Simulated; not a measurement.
**TiC3: a trial structure relaxed**

Where does TiC3 go from the start given, ReO3 type (Pm-3m, No. 221)?

Computed with an electronic-structure code (DFT r2SCAN, scalar-relativistic, plane waves, PAW, unless a step's input says otherwise).

## (1) The system as given

The structure is cubic, space group Pm-3m (No. 221). The conventional cell has a = 3.610 Å, b = 3.610 Å, c = 3.610 Å, α = 90.00°, β = 90.00°, γ = 90.00°. Ti (site symmetry m-3m) has 6 C at 1.80 Å as nearest neighbours. Around C (site symmetry 4/mmm) lie 2 Ti at 1.80 Å.

Structure file:

```cif
data_structure
_symmetry_space_group_name_H-M 'P 1'
_symmetry_Int_Tables_number 1
_cell_length_a 3.6099
_cell_length_b 3.6099
_cell_length_c 3.6099
_cell_angle_alpha 90.000
_cell_angle_beta 90.000
_cell_angle_gamma 90.000
_cell_volume 47.04
loop_
_atom_site_label
_atom_site_type_symbol
_atom_site_fract_x
_atom_site_fract_y
_atom_site_fract_z
_atom_site_occupancy
Ti1 Ti 0.00000 0.00000 0.00000 1
C1 C 0.50000 0.00000 0.00000 1
C2 C 0.00000 0.50000 0.00000 1
C3 C 0.00000 0.00000 0.50000 1
```

This is candidate A: ReO3 type (Pm-3m, No. 221).

## (2) A first look at the start (candidate A)

Contents of input.yaml:

```yaml
crystal:
  lattice:
    - [3.609860087, 0.0, 0.0]
    - [0.0, 3.609860087, 0.0]
    - [0.0, 0.0, 3.609860087]
  atoms:
    - { symbol: Ti, position: [0.0, 0.0, 0.0] }
    - { symbol: C, position: [0.5, 0.0, 0.0] }
    - { symbol: C, position: [0.0, 0.5, 0.0] }
    - { symbol: C, position: [0.0, 0.0, 0.5] }
basis:
  ecutwfc: 500
kpoints:
  mp_grid: { grid: [6, 6, 6] }
hamiltonian:
  xc: r2scan
scf:
  occupations: { method: gaussian, width: 0.1 }
  lower_state_search: "off"
output:
  forces: true
  stress: true
  eigenvalues: true
```

The run is started by

```sh
$ dft run input.yaml --threads 1 --pin off --max-ram 2560MiB --backend cpu --events-out ev --progress --plain --runs-dir out
```

Standard output, shortened:

```text
Warning: RAYON_NUM_THREADS=1 ignored (pool sized by the plan → 1); use --threads N
[...]
Pseudopotentials: kind: paw
Pseudopotential: Ti, paw, valence charge 12, recommended cutoff 500 eV (meta_gga), Ti.paw
Pseudopotential: C, paw, valence charge 4, recommended cutoff 500 eV (meta_gga), C.paw
Functional definition: r2SCAN
[...]
Crystal: 4 atoms, lattice volume = 47.040 Å³
Basis set: ecut = 500 eV, 1213 PW (Γ), exchange–correlation on 108×108×108 points (64 copies of the dense FFT grid, shifted against one another)
Bands: 16, of which v1, the nominal top of the filled ones, is band 12 counted from 1 (11 counted from 0)
Symmetry: 48 space group operations
[...]
E sigma→0 (E₀):  -3245.958129 eV
Entropy (-TS):   -0.001408 eV (-0.352 meV/atom)
Fermi energy:    6.827959 eV
[...]
--- Forces (eV/Å), atoms counted from 1 ---
  atom   1  Ti    -0.00000000     0.00000000     0.00000000
  atom   2  C      0.00000000    -0.00000000     0.00000000
  atom   3  C     -0.00000000     0.00000000     0.00000000
  atom   4  C     -0.00000000     0.00000000     0.00000000
[...]
--- Stress (GPa, compression-positive) ---
       50.681673      -0.000000      -0.000000
       -0.000000      50.681673       0.000000
       -0.000000       0.000000      50.681673
  P = ⅓ Tr σ = 50.6817 GPa (506.817 kbar)
--- Band table (eV; the first three rows and the last of 20) ---
  k-point 0: bands = ["-49.5459", "-25.3003", "-25.3003", "-25.3003", "-5.9463", "-2.6408", "-2.6408", "5.2186", "5.2186", "5.2186", "8.6501", "8.6501", "8.6501", "9.9394", "9.9394", "9.9394"]
[...]
```

Run time: 5.9 s. Hardware: 1 thread of AMD EPYC 7R43 (Zen 3), shared host; peak memory 0.44 GiB.

Read-out: pressure 50.7 GPa, largest force 0.00 eV/Å, gap on this mesh none (metal). With stress or forces this large, a rough relaxation on a coarse mesh goes ahead of the careful one.

(Continued in part 2 of 4.)
